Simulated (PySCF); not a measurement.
# K2: excited-state relaxation, vibronic structure

Aim: compute the excited-state relaxation, vibronic structure of K2 (`[K][K]`).

Computed with PySCF 2.14.0 and routines of our own; the level stands in each step. Atoms count from 0.

### Step 1. The starting structure

2 atoms, charge 0, multiplicity 1; geometry from: GFN2-xTB.

### Step 2. Geometry optimisation at PBE/def2-TZVP

Job settings and geometry (Å):

```
{"job": {"xc": "PBE", "basis": "def2-TZVP", "grid": 1, "kind": "geom"}, "charge": 0, "multiplicity": 1}
K      1.696469    -0.002568    -0.003230
K     -1.693712     0.003836    -0.010919
```

Started as:

```console
$ OMP_NUM_THREADS=1 python excited_run.py task.json out
```

The driver reads the jobs from task.json and runs them one after another.

Output:

```text
step   0  E = -1199.39782815  max force = 0.010101
step   1  E = -1199.40086018  max force = 0.005920
step   2  E = -1199.40215994  max force = 0.003421
step   3  E = -1199.40292630  max force = 0.000659
step   4  E = -1199.40296199  max force = 0.000114
step   5  E = -1199.40296318  max force = 0.000006
optimisation converged
```

Run time: 5.1 s. Hardware: 1 thread of Arm Neoverse V1, shared host; peak memory 0.32 GiB.

Along the way:

```csv
step,energy from step 0 (eV),largest force component (eV/Å)
0,0.0000,0.5194
1,-0.0825,0.3044
2,-0.1179,0.1759
3,-0.1387,0.0339
4,-0.1397,0.0059
5,-0.1397,0.0003
```

The bond:

```csv
bond,before (Å),after (Å),change (Å)
K0–K1,3.390,3.999,+0.609
```

The end geometry stands in the next job.

```csv
at the end point,value
point group (found at 0.08 Å tolerance),Dinfh
"rotational constants (GHz, main isotopes)","1.622, 1.622"
dipole moment (D),0.00
```

### Step 3. Excited-state relaxation: TDA PBE/def2-TZVP

Job settings and geometry (Å):

```
{"job": {"kind": "xopt", "state": "S1", "method": "TDA", "freq": true, "xc": "PBE", "basis": "def2-TZVP", "grid": 1}, "charge": 0, "multiplicity": 1}
K      2.000811    -0.005488    -0.005065
K     -1.998068     0.000623    -0.012404
```

Method: TDA PBE/def2-TZVP excited-state geometry optimisation, gas phase.

Output:

```text
final grid: 14472 points
cycle   1  E = -1199.3985567144  dE = -5.118e-02  |g| = 9.719e-02  |ddm| = 1.223e+00
cycle   2  E = -1199.3962512393  dE =  2.305e-03  |g| = 1.358e-01  |ddm| = 5.085e-01
cycle   3  E = -1199.4029318208  dE = -6.681e-03  |g| = 6.352e-03  |ddm| = 2.249e-01
cycle   4  E = -1199.4029622855  dE = -3.046e-05  |g| = 1.475e-03  |ddm| = 2.797e-02
cycle   5  E = -1199.4029631062  dE = -8.208e-07  |g| = 3.783e-04  |ddm| = 2.539e-03
cycle   6  E = -1199.4029631828  dE = -7.655e-08  |g| = 2.903e-05  |ddm| = 1.193e-03
cycle   7  E = -1199.4029631833  dE = -4.654e-10  |g| = 1.072e-06  |ddm| = 1.463e-04
converged SCF energy = -1199.4029631833

vertical S1 at the ground-state geometry: 1.7654 eV
step    E(state)/Eh    max force   excitation/eV  root
  0   -1199.33802473   0.002815     1.7670      1
  1   -1199.33860217   0.000292     1.7425      1
  2   -1199.33860787   0.000129     1.7410      1
optimisation converged
vertical emission 1.7410 eV, adiabatic 1.7512 eV, Stokes shift 0.0244 eV, reorganisation 0.0142 (excited) and 0.0102 eV (ground)
zero-point change 0.0001 eV, 0-0 energy 1.7513 eV
frequencies of the excited state (cm-1): 90
```

Run time: 25 s. Hardware: 1 thread of Arm Neoverse V1, shared host; peak memory 0.35 GiB.

From this job:

```csv
quantity,value
"vertical absorption, S1",1.77 eV
"adiabatic energy, S1",1.75 eV
"vertical emission, S1",1.74 eV
"Stokes shift, S1",0.02 eV
"geometry moved (RMSD), S1",0.102 Å
```

Bonds of the start that changed most:

```csv
bond,start (Å),end (Å)
K0–K1,3.999,4.202
```

### Step 4. Excited-state relaxation: UKS PBE/def2-TZVP

Job settings and geometry (Å):

```
{"job": {"kind": "xopt", "state": "T1", "method": "UKS", "freq": true, "xc": "PBE", "basis": "def2-TZVP", "grid": 1}, "charge": 0, "multiplicity": 1}
K      2.000811    -0.005488    -0.005065
K     -1.998068     0.000623    -0.012404
```

With the program's defaults for keys left out, this is: UKS PBE/def2-TZVP excited-state geometry optimisation, gas phase.

Output:

```text
final grid: 14472 points
cycle   1  E = -1199.3985567144  dE = -5.118e-02  |g| = 9.719e-02  |ddm| = 1.223e+00
cycle   2  E = -1199.3962512393  dE =  2.305e-03  |g| = 1.358e-01  |ddm| = 5.085e-01
cycle   3  E = -1199.4029318208  dE = -6.681e-03  |g| = 6.352e-03  |ddm| = 2.249e-01
cycle   4  E = -1199.4029622855  dE = -3.046e-05  |g| = 1.475e-03  |ddm| = 2.797e-02
cycle   5  E = -1199.4029631062  dE = -8.208e-07  |g| = 3.783e-04  |ddm| = 2.539e-03
cycle   6  E = -1199.4029631828  dE = -7.655e-08  |g| = 2.903e-05  |ddm| = 1.193e-03
cycle   7  E = -1199.4029631833  dE = -4.654e-10  |g| = 1.072e-06  |ddm| = 1.463e-04
converged SCF energy = -1199.4029631833

vertical T1 at the ground-state geometry: 0.6910 eV
step    E(state)/Eh    max force   <S^2>
  0   -1199.37741788   0.006595    2.0001
  1   -1199.37956147   0.004735    2.0001
  2   -1199.38128414   0.003067    2.0001
  3   -1199.38289564   0.001081    2.0001
  4   -1199.38321709   0.000452    2.0001
  5   -1199.38330138   0.000120    2.0001
  6   -1199.38330686   0.000028    2.0001
optimisation converged
vertical emission 0.2796 eV, adiabatic 0.5349 eV, Stokes shift 0.4115 eV, reorganisation 0.1562 (excited) and 0.2553 eV (ground)
zero-point change -0.0035 eV, 0-0 energy 0.5314 eV
frequencies of the excited state (cm-1): 31
```

Wall time 15 s (1 thread of Arm Neoverse V1, shared host); peak memory 0.35 GiB.

From this job:

```csv
quantity,value
"vertical gap at the ground-state geometry, T1",0.69 eV
"adiabatic energy, T1",0.53 eV
"vertical gap at the relaxed geometry, T1",0.28 eV
"difference of the two gaps, T1",0.41 eV
"geometry moved (RMSD), T1",0.663 Å
```

Bonds of the start that changed most:

```csv
bond,start (Å),end (Å)
K0–K1,3.999,5.325
```

### Step 5. Excited-state relaxation: TDA PBE/def2-TZVP

Job settings and geometry (Å):

```
{"job": {"kind": "xopt", "state": "T1", "method": "TDA", "xc": "PBE", "basis": "def2-TZVP", "grid": 1}, "charge": 0, "multiplicity": 1}
K      2.000811    -0.005488    -0.005065
K     -1.998068     0.000623    -0.012404
```

Level: TDA PBE/def2-TZVP excited-state geometry optimisation, gas phase.

Output:

```text
final grid: 14472 points
cycle   1  E = -1199.3985567144  dE = -5.118e-02  |g| = 9.719e-02  |ddm| = 1.223e+00
cycle   2  E = -1199.3962512393  dE =  2.305e-03  |g| = 1.358e-01  |ddm| = 5.085e-01
cycle   3  E = -1199.4029318208  dE = -6.681e-03  |g| = 6.352e-03  |ddm| = 2.249e-01
cycle   4  E = -1199.4029622855  dE = -3.046e-05  |g| = 1.475e-03  |ddm| = 2.797e-02
cycle   5  E = -1199.4029631062  dE = -8.208e-07  |g| = 3.783e-04  |ddm| = 2.539e-03
cycle   6  E = -1199.4029631828  dE = -7.655e-08  |g| = 2.903e-05  |ddm| = 1.193e-03
cycle   7  E = -1199.4029631833  dE = -4.654e-10  |g| = 1.072e-06  |ddm| = 1.463e-04
converged SCF energy = -1199.4029631833

vertical T1 at the ground-state geometry: 0.6477 eV
step    E(state)/Eh    max force   excitation/eV  root
  0   -1199.37901355   0.006540     0.6517      1
optimisation not converged (near crossing with ground state)
```

Wall time 2.7 s (1 thread of Arm Neoverse V1, shared host); peak memory 0.36 GiB.

Diagnosis: The excited state lay within 0.8 eV of the ground state, the driver's bar for a possible crossing, so it stopped. Cure: use a multireference or spin-flip method there. Numbers from the part that failed are no properties of the molecule.

### Step 6. Vibronic structure: TDA PBE/def2-TZVP

Job settings and geometry (Å):

```
{"job": {"kind": "vib", "tda": true, "freq": true, "xc": "PBE", "basis": "def2-TZVP", "grid": 1}, "charge": 0, "multiplicity": 1}
K      2.000811    -0.005488    -0.005065
K     -1.998068     0.000623    -0.012404
```

With the program's defaults for keys left out, this is: TDA PBE/def2-TZVP vertical-gradient vibronic structure (displaced harmonic oscillators, Condon), gas phase.

Output:

```text
final grid: 14472 points
cycle   1  E = -1199.3985567144  dE = -5.118e-02  |g| = 9.719e-02  |ddm| = 1.223e+00
cycle   2  E = -1199.3962512393  dE =  2.305e-03  |g| = 1.358e-01  |ddm| = 5.085e-01
cycle   3  E = -1199.4029318208  dE = -6.681e-03  |g| = 6.352e-03  |ddm| = 2.249e-01
cycle   4  E = -1199.4029622855  dE = -3.046e-05  |g| = 1.475e-03  |ddm| = 2.797e-02
cycle   5  E = -1199.4029631062  dE = -8.208e-07  |g| = 3.783e-04  |ddm| = 2.539e-03
cycle   6  E = -1199.4029631828  dE = -7.655e-08  |g| = 2.903e-05  |ddm| = 1.193e-03
cycle   7  E = -1199.4029631833  dE = -4.654e-10  |g| = 1.072e-06  |ddm| = 1.463e-04
converged SCF energy = -1199.4029631833

Singlet excitations (eV, f): 1.765 (1.2563)  2.471 (0.9163)  2.471 (0.9163)  2.482 (0.0000)  2.609 (0.0000)  2.609 (0.0000)

State S1  1.7654 eV  f = 1.25634  H->L 0.90, H->L+7 0.09
  relaxed dipole 0.000 D, largest gradient of the excitation energy 0.0026 Eh/bohr
  mode    cm-1        S   lambda/meV  Raman
    1     87.7    1.5385      16.7   1.000
  reorganisation energy 0.0167 eV, total S 1.539, 0-0 1.7486 eV
  absorption maximum 1.765 eV, width 0.078 eV

State S2  2.4710 eV  f = 0.91634  H->L+1 0.93
  relaxed dipole 0.000 D, largest gradient of the excitation energy 0.0029 Eh/bohr
  mode    cm-1        S   lambda/meV  Raman
    1     87.7    1.8197      19.8   1.000
  reorganisation energy 0.0198 eV, total S 1.820, 0-0 2.4512 eV
  absorption maximum 2.471 eV, width 0.084 eV

State S3  2.4710 eV  f = 0.91634  H->L+2 0.93
  relaxed dipole 0.000 D, largest gradient of the excitation energy 0.0029 Eh/bohr
  mode    cm-1        S   lambda/meV  Raman
    1     87.7    1.8198      19.8   1.000
  reorganisation energy 0.0198 eV, total S 1.820, 0-0 2.4512 eV
  absorption maximum 2.471 eV, width 0.084 eV

State T1  0.6477 eV  f = 0.00000  H->L 1.00
  relaxed dipole 0.000 D, largest gradient of the excitation energy 0.0064 Eh/bohr
  mode    cm-1        S   lambda/meV  Raman
    1     87.7    9.0575      98.5   1.000
  reorganisation energy 0.0985 eV, total S 9.057, 0-0 0.5492 eV
```

Run time: 2.2 s. Hardware: 1 thread of Arm Neoverse V1, shared host; peak memory 0.37 GiB.

### Step 7. Summary of results

| quantity | value |
| --- | --- |
| point group | Dinfh |
| rotational constants (main isotopes) | 1.62, 1.62 GHz |
| vertical absorption, S1 (step 3, TDA PBE/def2-TZVP) | 1.77 eV |
| adiabatic energy, S1 (step 3, TDA PBE/def2-TZVP) | 1.75 eV |
| vertical emission, S1 (step 3, TDA PBE/def2-TZVP) | 1.74 eV |
| Stokes shift, S1 (step 3, TDA PBE/def2-TZVP) | 0.02 eV |
| vertical gap at the ground-state geometry, T1 (step 4, UKS PBE/def2-TZVP) | 0.69 eV |
| adiabatic energy, T1 (step 4, UKS PBE/def2-TZVP) | 0.53 eV |
| vertical gap at the relaxed geometry, T1 (step 4, UKS PBE/def2-TZVP) | 0.28 eV |
| difference of the two gaps, T1 (step 4, UKS PBE/def2-TZVP) | 0.41 eV |
| S1: vertical, reorganisation, 0-0, total S (step 6, TDA PBE/def2-TZVP, modes from PBE/def2-TZVP) | 1.77, 0.02, 1.75 eV; 1.5 |
| S2: vertical, reorganisation, 0-0, total S (step 6, TDA PBE/def2-TZVP, modes from PBE/def2-TZVP) | 2.47, 0.02, 2.45 eV; 1.8 |
| S3: vertical, reorganisation, 0-0, total S (step 6, TDA PBE/def2-TZVP, modes from PBE/def2-TZVP) | 2.47, 0.02, 2.45 eV; 1.8 |
| runs | 1 failed, 0 ended on unsound input |

In words: Over 5 steps the energy fell by 0.140 eV; of the bonded pairs, K0–K1 changed most, 3.390 to 3.999 Å. In step 3 (excited-state relaxation), among the bonds K0–K1 changes most, from 3.999 to 4.202 Å. In step 4 the gap at the relaxed geometry is under 0.8 eV, where a single closed-shell reference fails, so that gap and differences built on it are unreliable. In step 4 (excited-state relaxation), among the bonds K0–K1 changes most, from 3.999 to 5.325 Å. Some states lie very close; unless symmetry makes them partners, their order is unsure. The vibronic model keeps the ground-state modes and shifts them along the gradient alone, so it can miss much of the relaxation that a full optimisation finds. ΔSCF (UKS) and response values aren't on one footing and may follow different states, so their differences aren't method errors alone, and singlets and triplets from the two don't rank.
